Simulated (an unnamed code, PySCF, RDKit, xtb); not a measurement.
# C2H2KS+: a search for the lowest isomer, part 2 of 2

Given the formula C2H2KS+ (charge +1) and nothing else, which arrangement of the atoms is the most stable in the gas at 298.15 K, and what are its properties?

xtb, the unnamed code and PySCF; isolated molecules. The steps go on from the part before.

## Step 12: Density, orbitals and dipole (PBE0/def2-TZVPD)

The input, input.yaml:

```yaml
crystal:
  periodic: [false, false, false]
  atoms:
    - symbol: C
      position_ang: [-2.630656, -1.954302, -1.675793]
    - symbol: C
      position_ang: [-1.838462, -1.364554, -0.808350]
    - symbol: K
      position_ang: [0.561697, -0.788690, -2.755835]
    - symbol: S
      position_ang: [-0.874234, -0.657327, 0.208650]
    - symbol: H
      position_ang: [-3.400880, -1.381680, -2.208676]
    - symbol: H
      position_ang: [-2.643206, -3.048174, -1.767494]
basis:
  gaussian:
    orbitals: def2-TZVPD
total_charge: 1
output: {forces: true, orbitals: {seedname: orbitals}}
magnetization:
  spin_polarized: false
  initial_magnetization: 0
hamiltonian:
  xc: pbe0
```

Command:

```sh
$ dft run input.yaml --threads 2 --pin off --max-ram 4350MiB --events-out events.jsonl --progress --plain --runs-dir runs
```

The log of the run (excerpt; [...] marks lines left out):

```text
Warning: RAYON_NUM_THREADS=2 ignored (pool sized by the plan → 2); use --threads N
Functional definition: PBE0
  name "PBE0"
[...]
1140 factors; their error is unknown
[...]
mean field -29251.03366626 eV, -1074.9556601724 hartree, gradient 2.0e-5 eV, S^2 0.000000; 0 other end points of the search recorded, 0 dependent functions left out
[...]
reference -29251.03370735 eV, -1074.9556616823 hartree; 24, 24 occupied and 150, 150 virtual orbitals, 1140 factors
Total energy: -29251.03370735 eV, -1074.9556616823 hartree
Atom 0 at    -2.630656    -1.954302    -1.675793 Å, force     0.099030     0.118304     0.275934 eV/Å
Atom 1 at    -1.838462    -1.364554    -0.808350 Å, force    -0.032014    -0.031900    -0.061831 eV/Å
Atom 2 at     0.561697    -0.788690    -2.755835 Å, force    -0.033304    -0.002907     0.046330 eV/Å
Atom 3 at    -0.874234    -0.657327     0.208650 Å, force    -0.381030    -0.298256    -0.474494 eV/Å
Atom 4 at    -3.400880    -1.381680    -2.208676 Å, force     0.302840    -0.176836     0.182280 eV/Å
Atom 5 at    -2.643206    -3.048174    -1.767494 Å, force     0.044478     0.391594     0.031780 eV/Å
Dipole moment:     0.802470     0.036321    -1.241713 e Å
```

It took 4.5 s on 2 threads of Arm Neoverse V2, shared host.

## Step 13: Frequencies after a tight-binding relaxation (GFN2-xTB)

The input, start.xyz:

```xyz
6
c010ar
C     -2.630656    -1.954302    -1.675793
C     -1.838462    -1.364554    -0.808350
K      0.561697    -0.788690    -2.755835
S     -0.874234    -0.657327     0.208650
H     -3.400880    -1.381680    -2.208676
H     -2.643206    -3.048174    -1.767494
```

Command:

```sh
$ xtb start.xyz --gfn 2 --ohess tight --chrg 1
```

The log of the run (excerpt; [...] marks lines left out):

```text
* xtb version 6.7.1
[...]
          :  # basis functions                  24          :
[...]
          :  # electrons                        16          :
[...]
          :  Hamiltonian                  GFN2-xTB          :
[...]
          :  net charge                          1          :
          :  unpaired electrons                  0          :
[...]
   *** convergence criteria satisfied after 31 iterations ***
[...]
   *** GEOMETRY OPTIMIZATION CONVERGED AFTER 16 ITERATIONS ***
[...]
   *** convergence criteria satisfied after 3 iterations ***
[...]
         ::                     SUMMARY                     ::
         :::::::::::::::::::::::::::::::::::::::::::::::::::::
         :: total energy              -8.322761698676 Eh    ::
         :: gradient norm              0.000636460754 Eh/a0 ::
         :: HOMO-LUMO gap              1.026751887565 eV    ::
         ::.................................................::
         :: SCC energy                -8.464878883287 Eh    ::
         :: -> isotropic ES            0.128960508158 Eh    ::
         :: -> anisotropic ES         -0.005426159783 Eh    ::
         :: -> anisotropic XC          0.007563434062 Eh    ::
         :: -> dispersion             -0.004267672993 Eh    ::
         :: repulsion energy           0.142117184611 Eh    ::
         :: add. restraining           0.000000000000 Eh    ::
         :: total charge               1.000000000000 e     ::
         :::::::::::::::::::::::::::::::::::::::::::::::::::::
[...]
         8        2.0000           -0.5206308             -14.1671 (HOMO)
         9                         -0.4828985             -13.1403 (LUMO)
[...]
     #   Z          covCN         q      C6AA      α(0)
     1   6          2.846    -0.110    30.770     9.091
     2   6          1.957     0.087    28.911     8.683
     3  19          0.311     0.762  3554.342   286.741
     4  16          1.301    -0.029   140.900    20.049
     5   1          0.926     0.145     1.424     1.866
     6   1          0.926     0.145     1.423     1.866
[...]
          | TOTAL ENERGY               -8.322761698673 Eh   |
          | TOTAL ENTHALPY             -8.286798419460 Eh   |
          | TOTAL FREE ENERGY          -8.324955989530 Eh   |
          | GRADIENT NORM               0.000636449245 Eh/α |
[...]
```

## Step 14: Electronic excitations (TD-B3LYP/def2-SVPD)

An in-house driver calls PySCF's response routines at TD-B3LYP/def2-SVPD; it has no typed input.

The log of the run:

```text
coarse grid: 7448 points
cycle   1  E = -1075.0416395345  dE =  4.671e-01  |g| = 2.349e-01  |ddm| = 3.548e+00
cycle   2  E = -1075.0244584825  dE =  1.718e-02  |g| = 3.565e-01  |ddm| = 6.770e-01
cycle   3  E = -1075.0562426267  dE = -3.178e-02  |g| = 5.558e-02  |ddm| = 4.055e-01
cycle   4  E = -1075.0572058140  dE = -9.632e-04  |g| = 1.400e-02  |ddm| = 1.158e-01
cycle   5  E = -1075.0572556840  dE = -4.987e-05  |g| = 5.230e-03  |ddm| = 2.304e-02
cycle   6  E = -1075.0572643264  dE = -8.642e-06  |g| = 1.963e-03  |ddm| = 8.935e-03
final grid: 57584 points
cycle   7  E = -1075.0995650275  dE = -1.107e-06  |g| = 6.118e-03  |ddm| = 4.330e-02
cycle   8  E = -1075.0995151710  dE =  4.986e-05  |g| = 1.401e-02  |ddm| = 2.350e-02
cycle   9  E = -1075.0995759298  dE = -6.076e-05  |g| = 5.163e-04  |ddm| = 1.716e-02
cycle  10  E = -1075.0995760305  dE = -1.007e-07  |g| = 4.814e-05  |ddm| = 9.165e-04
cycle  11  E = -1075.0995760312  dE = -6.892e-10  |g| = 1.505e-05  |ddm| = 1.033e-04
converged SCF energy = -1075.0995760312

Static polarisability (au): isotropic 52.501, principal 36.619 42.442 78.444

Singlet excitations
state   eV       nm        f      main configurations
  1   2.7622    448.9   0.00001   H->L 1.00
  2   4.7234    262.5   0.02722   H->L+1 0.98
  3   5.5378    223.9   0.00241   H->L+2 0.50, H-1->L 0.46
  4   6.1240    202.5   0.00000   H-2->L 0.98
  5   6.5639    188.9   0.00055   H->L+3 0.98
  6   6.5990    187.9   0.01040   H->L+4 0.77, H->L+5 0.21
  7   6.7433    183.9   0.04614   H->L+5 0.77, H->L+4 0.21
  8   6.8412    181.2   0.00545   H-1->L+1 0.84, H-1->L+2 0.15

Triplet excitations (Tamm-Dancoff, eV): 2.4230 3.9389 4.0337
```

The roots found:

```csv
excited state,energy (eV),strength
1,2.762,0.0000
2,4.723,0.0272
3,5.538,0.0024
4,6.124,0.0000
5,6.564,0.0006
6,6.599,0.0104
7,6.743,0.0461
8,6.841,0.0054
```

## Step 15: NMR shieldings (GIAO PBE0/pcSseg-1)

An in-house driver calls PySCF's response routines at GIAO PBE0/pcSseg-1; it has no typed input.

The log of the run:

```text
coarse grid: 7448 points
cycle   1  E = -1074.7903371779  dE =  4.840e-01  |g| = 2.414e-01  |ddm| = 2.481e+00
cycle   2  E = -1074.7765982375  dE =  1.374e-02  |g| = 3.495e-01  |ddm| = 5.110e-01
cycle   3  E = -1074.8051736915  dE = -2.858e-02  |g| = 5.640e-02  |ddm| = 2.534e-01
cycle   4  E = -1074.8059255047  dE = -7.518e-04  |g| = 2.055e-02  |ddm| = 6.416e-02
cycle   5  E = -1074.8059898516  dE = -6.435e-05  |g| = 1.314e-02  |ddm| = 2.870e-02
cycle   6  E = -1074.8060473217  dE = -5.747e-05  |g| = 1.506e-03  |ddm| = 1.484e-02
cycle   7  E = -1074.8060477237  dE = -4.019e-07  |g| = 2.444e-04  |ddm| = 1.587e-03
final grid: 57584 points
cycle   8  E = -1074.8175797890  dE = -3.608e-06  |g| = 7.478e-03  |ddm| = 1.816e-02
cycle   9  E = -1074.8175295587  dE =  5.023e-05  |g| = 1.481e-02  |ddm| = 1.874e-02
cycle  10  E = -1074.8175937649  dE = -6.421e-05  |g| = 1.007e-03  |ddm| = 1.437e-02
cycle  11  E = -1074.8175940833  dE = -3.184e-07  |g| = 1.053e-04  |ddm| = 1.193e-03
cycle  12  E = -1074.8175940847  dE = -1.454e-09  |g| = 6.725e-05  |ddm| = 1.241e-04
cycle  13  E = -1074.8175940859  dE = -1.172e-09  |g| = 1.288e-05  |ddm| = 5.924e-05
cycle  14  E = -1074.8175940859  dE = -3.934e-11  |g| = 2.735e-06  |ddm| = 1.355e-05
converged SCF energy = -1074.8175940859

GIAO shielding tensors (ppm)
atom      isotropic    diamagn.    paramagn.     s11        s22        s33       span
  0 C      126.724     258.684    -131.961     19.980    151.594    208.597    188.616
  1 C      -81.065     271.377    -352.442   -199.260    -73.449     29.513    228.774
  2 K     1306.982    1327.199     -20.216   1283.291   1310.051   1327.604     44.313
  3 S      185.429    1056.693    -871.264    -78.068     58.045    576.310    654.379
  4 H       25.838      26.967      -1.129     23.495     24.430     29.589      6.095
  5 H       25.837      26.133      -0.295     23.496     24.430     29.586      6.091
```

Isotropic shieldings (absolute, not shifts):

```csv
atoms,shielding (ppm)
C1,126.7
C2,-81.1
K3,1307.0
S4,185.4
H5,25.84
H6,25.84
```

## Step 16: One electron fewer at the same geometry (PBE0/def2-TZVPD)

The input, input.yaml:

```yaml
crystal:
  periodic: [false, false, false]
  atoms:
    - {symbol: C, position_ang: [-2.630656, -1.954302, -1.675793]}
    - {symbol: C, position_ang: [-1.838462, -1.364554, -0.808350]}
    - {symbol: K, position_ang: [0.561697, -0.788690, -2.755835]}
    - {symbol: S, position_ang: [-0.874234, -0.657327, 0.208650]}
    - {symbol: H, position_ang: [-3.400880, -1.381680, -2.208676]}
    - {symbol: H, position_ang: [-2.643206, -3.048174, -1.767494]}
basis:
  gaussian:
    orbitals: def2-TZVPD
total_charge: 2
hamiltonian:
  xc: {name: PBE0}
magnetization:
  spin_polarized: true
  initial_magnetization: 1
```

Command:

```sh
$ dft run input.yaml --threads 2 --pin off --max-ram 4350MiB --events-out events.jsonl --progress --plain --runs-dir runs
```

The log of the run:

```text
Warning: RAYON_NUM_THREADS=2 ignored (pool sized by the plan → 2); use --threads N
Functional definition: PBE0
  name "PBE0"
  parameter a = 0.25
  parameter kappa = 0.804
  parameter beta = 0.06672455060314922
  exchange = (1 - a)*pbe_x(kappa = kappa, mu = beta*pi^2/3) + a*exact_x
  correlation = pbe_c(beta = beta)
1140 factors; their error is unknown
mean field evaluation 1: about -29208.0804 eV, gradient 7.7e1 eV
mean field evaluation 2: about -29111.0511 eV, gradient 1.4e2 eV
mean field evaluation 4: about -29237.1283 eV, gradient 1.0e1 eV
mean field evaluation 8: about -29237.7496 eV, gradient 2.2e-1 eV
mean field evaluation 16: about -29237.8624 eV, gradient 3.5e-3 eV
mean field -29237.86236897 eV, -1074.4716239246 hartree, gradient 4.8e-5 eV, S^2 0.779404; 0 other end points of the search recorded, 0 dependent functions left out
reference -29237.86240039 eV, -1074.4716250794 hartree; 24, 23 occupied and 150, 151 virtual orbitals, 1140 factors
Total energy: -29237.86240039 eV, -1074.4716250794 hartree
```

Wall time 8.4 s (2 threads of Arm Neoverse V2, shared host); peak memory 0.51 GiB.

Difference from the parent: 13.17 eV.

## Step 17: One electron more at the same geometry (PBE0/def2-TZVPD)

The input, input.yaml:

```yaml
crystal:
  periodic: [false, false, false]
  atoms:
    - symbol: C
      position_ang: [-2.630656, -1.954302, -1.675793]
    - symbol: C
      position_ang: [-1.838462, -1.364554, -0.808350]
    - symbol: K
      position_ang: [0.561697, -0.788690, -2.755835]
    - symbol: S
      position_ang: [-0.874234, -0.657327, 0.208650]
    - symbol: H
      position_ang: [-3.400880, -1.381680, -2.208676]
    - symbol: H
      position_ang: [-2.643206, -3.048174, -1.767494]
basis:
  gaussian: {orbitals: def2-TZVPD}
magnetization: {spin_polarized: true, initial_magnetization: 1}
hamiltonian: {xc: pbe0}
scf: {lower_state_search: "off"}
```

Command:

```sh
$ dft run input.yaml --threads 2 --pin off --max-ram 4350MiB --events-out events.jsonl --progress --plain --runs-dir runs
```

The log of the run (excerpt; [...] marks lines left out):

```text
Warning: RAYON_NUM_THREADS=2 ignored (pool sized by the plan → 2); use --threads N
Functional definition: PBE0
  name "PBE0"
[...]
1140 factors; their error is unknown
[...]
mean field -29255.41687502 eV, -1075.1167401231 hartree, gradient 2.7e-6 eV, S^2 0.758548; 0 other end points of the search recorded, 0 dependent functions left out
reference -29255.41692858 eV, -1075.1167420916 hartree; 25, 24 occupied and 149, 150 virtual orbitals, 1140 factors
Total energy: -29255.41692858 eV, -1075.1167420916 hartree
Checks for a lower state left out: stability, starts, cluster_reference, orbital_swaps, neighbouring_geometries, increment
```

Run time: 9.3 s. Hardware: 2 threads of Arm Neoverse V2, shared host; peak memory 0.51 GiB.

Parent less the species with the added electron: 4.38 eV.

## Step 18: The triplet at the same geometry (PBE0/def2-TZVPD)

The input, input.yaml:

```yaml
crystal:
  periodic: [false, false, false]
  atoms:
    - {symbol: C, position_ang: [-2.630656, -1.954302, -1.675793]}
    - {symbol: C, position_ang: [-1.838462, -1.364554, -0.808350]}
    - {symbol: K, position_ang: [0.561697, -0.788690, -2.755835]}
    - {symbol: S, position_ang: [-0.874234, -0.657327, 0.208650]}
    - {symbol: H, position_ang: [-3.400880, -1.381680, -2.208676]}
    - {symbol: H, position_ang: [-2.643206, -3.048174, -1.767494]}
basis:
  gaussian: {orbitals: def2-TZVPD}
magnetization: {spin_polarized: true, initial_magnetization: 2}
total_charge: 1
hamiltonian: {xc: pbe0}
```

Command:

```sh
$ dft run input.yaml --threads 2 --pin off --max-ram 4350MiB --events-out events.jsonl --progress --plain --runs-dir runs
```

The log of the run:

```text
Warning: RAYON_NUM_THREADS=2 ignored (pool sized by the plan → 2); use --threads N
Functional definition: PBE0
  name "PBE0"
  parameter a = 0.25
  parameter kappa = 0.804
  parameter beta = 0.06672455060314922
  exchange = (1 - a)*pbe_x(kappa = kappa, mu = beta*pi^2/3) + a*exact_x
  correlation = pbe_c(beta = beta)
1140 factors; their error is unknown
mean field evaluation 1: about -29230.4783 eV, gradient 6.0e1 eV
mean field evaluation 2: about -29172.4422 eV, gradient 1.0e2 eV
mean field evaluation 4: about -29248.3057 eV, gradient 7.9e0 eV
mean field evaluation 8: about -29248.5940 eV, gradient 9.0e-2 eV
mean field evaluation 16: about -29248.7069 eV, gradient 2.1e-4 eV
mean field -29248.70689888 eV, -1074.8701530482 hartree, gradient 3.2e-5 eV, S^2 2.022598; 2 other end points of the search recorded, 0 dependent functions left out
reference -29248.70694508 eV, -1074.8701547461 hartree; 25, 23 occupied and 149, 151 virtual orbitals, 1140 factors
Total energy: -29248.70694508 eV, -1074.8701547461 hartree
```

It took 7.8 s on 2 threads of Arm Neoverse V2, shared host; peak memory 0.51 GiB.

It lies 2.33 eV above the singlet.

## Step 19: Stability of the closed-shell solution (PBE0/def2-SVP)

The input, input.py:

```python
from pyscf import gto, dft

mol = gto.M(
    atom='''
C       -2.630656      -1.954302      -1.675793
C       -1.838462      -1.364554      -0.808350
K        0.561697      -0.788690      -2.755835
S       -0.874234      -0.657327       0.208650
H       -3.400880      -1.381680      -2.208676
H       -2.643206      -3.048174      -1.767494
''',
    basis='def2-svp',
    spin=0,
    charge=1,
    verbose=3,
    max_memory=3100,
)

mf = dft.RKS(mol, xc='pbe0')
mf = mf.density_fit(auxbasis='def2-universal-jkfit')
mf.max_cycle = 100
mf.grids.level = 3
mf.kernel()
if not mf.converged:
    mf = mf.newton().run(mf.mo_coeff, mf.mo_occ)

e_final = mf.e_tot
print('Final energy', e_final)
mo_i, mo_e, stable_i, stable_e = mf.stability(internal=True, external=True, return_status=True)
print('stable: internal', stable_i, 'external', stable_e)
```

Command:

```sh
$ OMP_NUM_THREADS=2 python input.py
```

The log of the run:

```text
converged SCF energy = -1074.65595568214
Final energy -1074.6559556821378
<class 'pyscf.df.df_jk.DFRKS'> wavefunction is stable in the internal stability analysis
<class 'pyscf.df.df_jk.DFRKS'> wavefunction is stable in the real -> complex stability analysis
<class 'pyscf.df.df_jk.DFRKS'> wavefunction is stable in the RHF/RKS -> UHF/UKS stability analysis
stable: internal True external True
```

## Step 20: Results

What follows sums up all 2 parts.

| quantity | value |
| --- | --- |
| lowest structure found | [CH2][C]1[S][K]1 ‡, singlet, Cs |
| funnel | 48 starts, 13 minima at GFN2-xTB, 8 screening runs, 3 rescued, 3 relaxed, 1 ranked |
| harmonic wavenumbers, lowest and highest (r2SCAN-D4/def2-SVP) | 56 and 3220 cm⁻¹ |
| rotational constants, same geometry | 0.1827, 0.07415, 0.05334 cm⁻¹ |
| HOMO energy (PBE0/def2-TZVPD) | -10.97 eV |
| LUMO energy (PBE0/def2-TZVPD) | -6.36 eV |
| HOMO–LUMO gap (PBE0/def2-TZVPD) | 4.61 eV |
| lowest excitation (TD-B3LYP/def2-SVPD) | 2.76 eV (f = 0.000) |
| strongest of the states computed, same level | 6.74 eV (f = 0.046) |
| lowest triplet excitation, same level, Tamm-Dancoff | 2.42 eV |
| vertical ionisation energy | 13.17 eV |
| vertical recombination energy (electron added) | 4.38 eV |
| vertical triplet less singlet | +2.33 eV |

`[CH2][C]1[S][K]1` ‡ comes out lowest. Only this structure reached the final ranking, so no rival was compared at the last level. Lowest found is not proven lowest: the search is finite, and each finalist counts with one conformer. Patterns outside the rules of the enumeration were met only by chance. Bonds to the alkali or alkaline-earth atom are largely ionic, and its place along soft bends is ill-defined.

‡ marks the bonded skeleton alone, with all bonds drawn single: no Lewis structure was assigned that passes a check against the bond lengths.
